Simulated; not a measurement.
# BiPt (rocksalt): from the first guess to the electronic structure, part 2 of 2

Aim: bring BiPt (rocksalt) to zero pressure, then compute its bands, density of states and charges. The start comes from a prototype table, not from a measured structure.

DFT r²SCAN, scalar-relativistic, plane waves, PAW (the target; the first runs use scalar-relativistic PBE).

## 9. The electronic structure

Input file input.yaml:

```yaml
crystal:
  lattice:
    - [0.0, 2.8436335378, 2.8436335378]
    - [2.8436335378, 0.0, 2.8436335378]
    - [2.8436335378, 2.8436335378, 0.0]
  atoms:
    - { symbol: Pt, position: [0.5, 0.5, 0.5] }
    - { symbol: Bi, position: [0.0, 0.0, 0.0] }
basis:
  ecutwfc: 500
  ecutrho_ratio: 4
kpoints:
  mp_grid: { grid: [10, 10, 10] }
  band_path:
    path:
      - [[0.0, 0.0, 0.0], [0.5, 0.0, 0.5], [0.625, 0.25, 0.625]]
      - [[0.375, 0.375, 0.75], [0.0, 0.0, 0.0], [0.5, 0.5, 0.5], [0.5, 0.25, 0.75], [0.5, 0.0, 0.5]]
    npoints: 14
hamiltonian:
  xc: r2scan
scf:
  occupations: { method: gaussian, width: 0.05 }
  n_extra_bands: 13
output:
  forces: true
  stress: true
  eigenvalues: true
  populations: true
  dos: { projected: true, de: 0.02, nscf_kmesh: { grid: [15, 15, 15] } }
  bader: true
  write_density: true
  write_potential: true
  elf: true
  volumetric_format: npy
```

Run with:

```console
> dft run input.yaml --threads 2 --pin off --max-ram 2662MiB --backend cpu --events-out ev --progress --plain --runs-dir out
```

What it wrote:

```text
Warning: RAYON_NUM_THREADS=2 ignored (pool sized by the plan → 2); use --threads N
scf.n_extra_bands = 13 over 17 filled bands (N_el = 33.0): the run solves 30 bands
Engine: dft, aarch64-unknown-linux-gnu
Pseudopotentials: kind: paw
Pseudopotential: Pt, paw, valence charge 18, recommended cutoff 500 eV (meta_gga), Pt.paw
Pseudopotential: Bi, paw, valence charge 15, recommended cutoff 500 eV (meta_gga), Bi.paw
Functional definition: r2SCAN
  parameter k0 = 0.174
  parameter k1 = 0.065
  parameter a1 = 4.9479
  exchange = r2scan_x(k0 = k0, k1 = k1, a1 = a1)
  correlation = r2scan_c
Crystal: 2 atoms, lattice volume = 45.989 Å³
Basis set: ecut = 500 eV, 1211 PW (Γ), exchange–correlation on 120×120×120 points (64 copies of the dense FFT grid, shifted against one another)
Bands: 30, of which v1, the nominal top of the filled ones, is band 17 counted from 1 (16 counted from 0)
Symmetry: 48 space group operations
Space group: Fm-3m (ITA 225), of the structure as read, at distance tolerance 3.6e-5 Å
k-points: 47 of 1000
Non-local potential: Pt, projectors of the file, l = 0: 3, l = 1: 2, l = 2: 2, l = 3: 1
Non-local potential: Bi, projectors of the file, l = 0: 2, l = 1: 2, l = 2: 2, l = 3: 2
PAW form: soft (Blöchl's): semilocal exchange-correlation on the pseudo side does not see the compensation charge
PAW frozen core: Pt, regenerated for the run's functional (the file was generated under x = pbe(κ = 0.804, μ = 0.2195149727645171), c = pbe(β = 0.06672455060314922))
PAW frozen core: Bi, regenerated for the run's functional (the file was generated under x = pbe(κ = 0.804, μ = 0.2195149727645171), c = pbe(β = 0.06672455060314922))
PAW one-centre angular grid: Pt, 590 points (default); XC on 160 Gauss nodes
PAW one-centre angular grid: Bi, 590 points (default); XC on 160 Gauss nodes
Initial density: superposition of atomic densities (neutral atoms: chi_scale 0, normalization atom), corrected by the library's trained network
Initial wavefunctions: pseudopotential atomic-orbital guess
Functional: x = r2scan, c = r2scan; τ floored in thin density (d = 2e-4 eV/Å³)
SCF iter   1: F=—  HF=-24948.072892 eV  |F-HF|=—  |Δ(HF+E_count)|=         —  Δρ=8.57e-3  dr2=4.61e-2  dr2_τ=1.71e-2  ethr=1.77e-3  ⟨swp⟩=6.0  Hψ=6666  notcnv=0  defer=106
preconditioner: auto → none  [insulator: Δε(μ)=0.069 eV  Ē_g=24.543 eV  σ=0.050 eV  W_gap=0.55  n_scr=14 (ndim 8)  ℏωp=27.4 eV  f_vac=0.000  D(μ)=1.80/eV (n_scr^D=14)  ε∞_Penn≈2.2]
SCF iter   2: F=—  HF=-24948.089704 eV  |F-HF|=—  |Δ(HF+E_count)|=   1.68e-2  Δρ=7.94e-3  dr2=4.11e-2  dr2_τ=8.06e-3  ethr=1.40e-4  ⟨swp⟩=2.0  Hψ=2358  notcnv=0  defer=329
SCF iter   3: F=—  HF=-24948.081351 eV  |F-HF|=—  |Δ(HF+E_count)|=   8.35e-3  Δρ=1.85e-3  dr2=6.79e-4  dr2_τ=7.76e-5  ethr=1.24e-4  ⟨swp⟩=2.0  Hψ=1596  notcnv=0  defer=329
SCF iter   4: F=—  HF=-24948.081717 eV  |F-HF|=—  |Δ(HF+E_count)|=   3.66e-4  Δρ=4.61e-4  dr2=8.34e-5  dr2_τ=1.23e-5  ethr=2.06e-6  ⟨swp⟩=2.0  Hψ=1433  notcnv=0  defer=329
SCF iter   5: F=—  HF=-24948.081728 eV  |F-HF|=—  |Δ(HF+E_count)|=   1.04e-5  Δρ=1.16e-4  dr2=2.76e-6  dr2_τ=3.02e-7  ethr=2.53e-7  ⟨swp⟩=2.3  Hψ=1502  notcnv=0  defer=329
SCF iter   6: F=—  HF=-24948.081731 eV  |F-HF|=—  |Δ(HF+E_count)|=   3.18e-6  Δρ=2.11e-5  dr2=2.70e-7  dr2_τ=2.85e-8  ethr=8.36e-9  ⟨swp⟩=2.3  Hψ=1564  notcnv=0  defer=329
SCF iter   7: F=-24948.081731 eV  HF=-24948.081731 eV  |F-HF|=3.92e-9  |Δ(HF+E_count)|=   3.67e-9  Δρ=5.56e-6  dr2=1.59e-8  dr2_τ=1.56e-9  ethr=3.03e-10  ⟨swp⟩=15.6  Hψ=10946  notcnv=0
SCF 1 converged in 7 iterations: F = -24948.081731 eV  dr2 = 1.59e-8
NSCF: frozen V_eff on 86 k-points
NSCF: frozen V_eff on 120 k-points
SCF converged after 7 iterations
Free energy (F): -24948.081731 eV
Harris-Foulkes:  -24948.081731 eV  (|F-HF|=3.92e-9)
Internal energy: -24948.079644 eV  (E = F + TS)
E sigma→0 (E₀):  -24948.080687 eV
Entropy (-TS):   -0.002087 eV (-1.044 meV/atom)
Fermi energy:    15.260328 eV
--- Per-component energies (eV) ---
  E_band       = -321.346498
  E_kinetic    = 942.505403
  E_local      = -3356.979533  (includes V_loc(G=0)·N_el)
  E_nonlocal   = 766.166075
  E_hartree    = 1193.496236
  E_xc         = -390.726289
  E_vxc        = -494.051523  (∫ρ·V_xc dr)
  E_paw        = -20171.705991  (= ΣΔE_a)
  E_vpaw       = -598.592298  (= ΣTr[D̂ρ^β])
  E_aug_tail   = -0.000125  (compensation charges beyond the density's cutoff)
  E_vtau       = 32.607004  (kinetic-family band-sum trace: ∫τ·v_τ [+ j·A + Jᵃ·Aᵃ] dr)
  E_ewald      = -3931.479474
  E_core_change = 0.644053  (= ΣΔE_core)
  E_smearing   = -0.002087  (= −TS)
  E_closure    = 0.000000  (closes the sum)
  Σ components = -24948.081731   (vs F -24948.081731, Δ=0.00e0)
--- Forces (eV/Å), atoms counted from 1 ---
  atom   1  Pt     0.00000000    -0.00000000     0.00000000
  atom   2  Bi    -0.00000000     0.00000000    -0.00000000
  max |Σ_I F_I| component: 1.56e-28 eV/Å
--- Stress (GPa, compression-positive) ---
       -0.027574       0.000000      -0.000000
        0.000000      -0.027574      -0.000000
        0.000000       0.000000      -0.027574
  P = ⅓ Tr σ = -0.0276 GPa (-0.276 kbar)
--- Band table (eV; the first three rows and the last of 47) ---
  k-point 0: bands = ["-84.7830", "-38.4532", "-38.4532", "-38.4532", "-8.5230", "-8.5230", "-8.4772", "-8.4772", "-8.4772", "1.8059", "12.1019", "12.1019", "12.1019", "12.3130", "12.3130", "16.7568", "16.7568", "16.7568", "18.2410", "23.3366", "25.5420", "25.5420", "25.5420", "26.7661", "26.7661", "26.7661", "31.0314", "31.3287", "31.3287", "37.2107"]
  k-point 1: bands = ["-84.7830", "-38.4537", "-38.4533", "-38.4533", "-8.5202", "-8.5202", "-8.4759", "-8.4742", "-8.4742", "1.9420", "11.9756", "12.0376", "12.0376", "12.2077", "12.2077", "15.3252", "17.0747", "17.0747", "19.7006", "23.2700", "24.7160", "25.0307", "25.0307", "27.0050", "27.0050", "27.6779", "31.6956", "31.6956", "31.9987", "37.0796"]
  k-point 2: bands = ["-84.7830", "-38.4550", "-38.4536", "-38.4536", "-8.5134", "-8.5134", "-8.4726", "-8.4657", "-8.4657", "2.3368", "11.4089", "11.5986", "11.5986", "12.2994", "12.2994", "13.8500", "17.8351", "17.8351", "20.9040", "23.2345", "24.0079", "24.0079", "24.3204", "27.4850", "27.4850", "29.3144", "32.5536", "32.5536", "34.2300", "36.4328"]
  k-point 46: bands = ["-84.7829", "-38.4569", "-38.4561", "-38.4556", "-8.5304", "-8.4916", "-8.4705", "-8.4474", "-8.4226", "3.9528", "10.6064", "10.9123", "11.1193", "12.9320", "13.3477", "13.4328", "13.7702", "13.8659", "20.4894", "23.9291", "24.2626", "25.8116", "29.3525", "29.5507", "31.7270", "32.8255", "33.1043", "33.1165", "34.4424", "34.8752"]
--- Löwdin populations: 2 sites ---
  site symbol       q [e]
     0     Pt     18.0257
     1     Bi     14.8607
  spilling = 0.003441 (of n_electrons = 33.000000)
--- Bader charges: 2 sites ---
  site symbol  charge [e]  shift [e]
     0     Pt     -0.7557     0.0000
     1     Bi      0.7557     0.0000
  estimated error of the sums over rays = 3.2e-4 e
```

It took 13 s on 2 threads of Arm Neoverse V2, shared host; peak memory 0.47 GiB.

Result: volume 22.994 Å³/atom, pressure -0.03 GPa, a metal on this mesh.

Levels next to the Fermi level at the named points, in eV from the Fermi level:

```csv
point,filled,empty
Γ,-3.16 -2.95 -2.95,1.50 1.50 1.50
X,-1.55 -1.30 -1.30,0.25
U,-2.46 -1.73 -1.55,0.83 3.16
K,-2.46 -1.73 -1.55,0.83 3.16
L,-2.62 -2.62 -2.24,4.25 4.74 4.74
W,-1.64 -1.64 -1.40,6.52
```


Bands that cross the Fermi level on the path (counted from 0), with the number of crossings: 15: 3, 16: 3, 17: 3.

States per cell in windows of 1 eV (zero at the Fermi level), total and by projection:

```
from  to  total  Pt 5d  Bi 6p  Pt 6s
  -7  -6   0.19   0.04   0.11   0.05
  -6  -5   1.11   0.31   0.56   0.19
  -5  -4   2.42   1.43   0.89   0.06
  -4  -3   2.22   1.74   0.44   0.01
  -3  -2   4.44   4.12   0.15   0.12
  -2  -1   1.57   0.96   0.27   0.22
  -1   0   0.97   0.37   0.44   0.07
   0   1   0.91   0.26   0.53   0.05
   1   2   0.96   0.19   0.61   0.06
   2   3   0.79   0.14   0.47   0.08
   3   4   0.71   0.10   0.39   0.10
   4   5   0.59   0.05   0.24   0.13
   5   6   0.87   0.03   0.19   0.15
```

The projection uses the shells of the potentials' files: it has no valence p orbitals on Pt, so such weight is missing from the shares.

Axes a, b and c in the maps are those of this run's conventional cell (a, b, c = 5.687, 5.687, 5.687 Å).

Density in a lattice plane of the grid's cell (edges 5.69 and 5.69 Å, at 0.000 of the third edge), which holds Pt and Bi.

Ten even steps from ' ' (0.10 e/Å³) to '@' (11.62 e/Å³):
```
++++--..          ::++##%%##++::          ..--++
----..            ..::======::..            ..--
..                    ......                    
                                                
                                                
                                                
....                    ..                    ..
====::..            ..------..            ..::==
%%##++::          ..--++++++--..          ::++##
@@@@**::          ::==**##**==::          ::**@@
%%##++::          ..--++++++--..          ::++##
====::..            ..------..            ..::==
....                    ..                    ..
                                                
                                                
                                                
..                    ......                    
----..            ..::======::..            ..--
++++--..          ::++##%%##++::          ..--++
##**==::          ::**@@@@@@**::          ::==**
```
Columns run along the first of these edges and rows up along the second, over one cell in 24 and 20 even steps from the bottom left corner. Atoms in the plane (fractional): Pt at (0.00, 0.50), Pt at (0.50, 0.00), Bi at (0.00, 0.00), Bi at (0.50, 0.50).

ELF in the same plane.

Ten even steps from '0' (0.10) to '9' (0.68):
```
002454433699999633445420
234544333578887533344543
555443223345554332233455
444321112333333321112344
443320002334443320002334
333321112344444321112333
554332234455555433223345
887533344543234544333578
999633445420002454433699
999633445400500454433699
999633445420002454433699
887533344543234544333578
554332233455555443223345
333321112344444321112333
443320002334443320002334
444321112333333321112344
555433223345554332234455
234544333578887533344543
002454433699999633445420
500454433699999633445400
```
Columns run along the first of these edges and rows up along the second, over one cell in 24 and 20 even steps from the bottom left corner. Atoms in the plane (fractional): Pt at (0.00, 0.50), Pt at (0.50, 0.00), Bi at (0.00, 0.00), Bi at (0.50, 0.50).

Both are smooth fields of the valence electrons: close to the nuclei they are not physical.

## 10. Results

What follows sums up all 2 parts. Changes of volume or cell count from the first structure of part 1.

| quantity | value |
| --- | --- |
| space group | Fm-3m (No. 225) |
| conventional cell | a = 5.687 Å, b = 5.687 Å, c = 5.687 Å, α = 90.00°, β = 90.00°, γ = 90.00° |
| volume | 22.994 Å³/atom |
| pressure | -0.03 GPa |
| gap | none (metal) |
| states at the Fermi level | 0.88 per eV per cell |
| Bader charges | Pt -0.76; Bi +0.76 e |

Over the 6 runs shown the cell moved from 22.05 to 22.99 Å³/atom, a change of +4.3 %, where the pressure is zero within 0.03 GPa. It comes out metallic; the largest share of the states at the Fermi level is Bi 6p (56 % of the projected weight, then Pt 5d with 33 %). The Bader partition leaves Bi most positive, at +0.76 e. Spin–orbit coupling is left out, though the cell holds Bi; in elements this heavy it can shift levels and gaps by tenths of an eV.
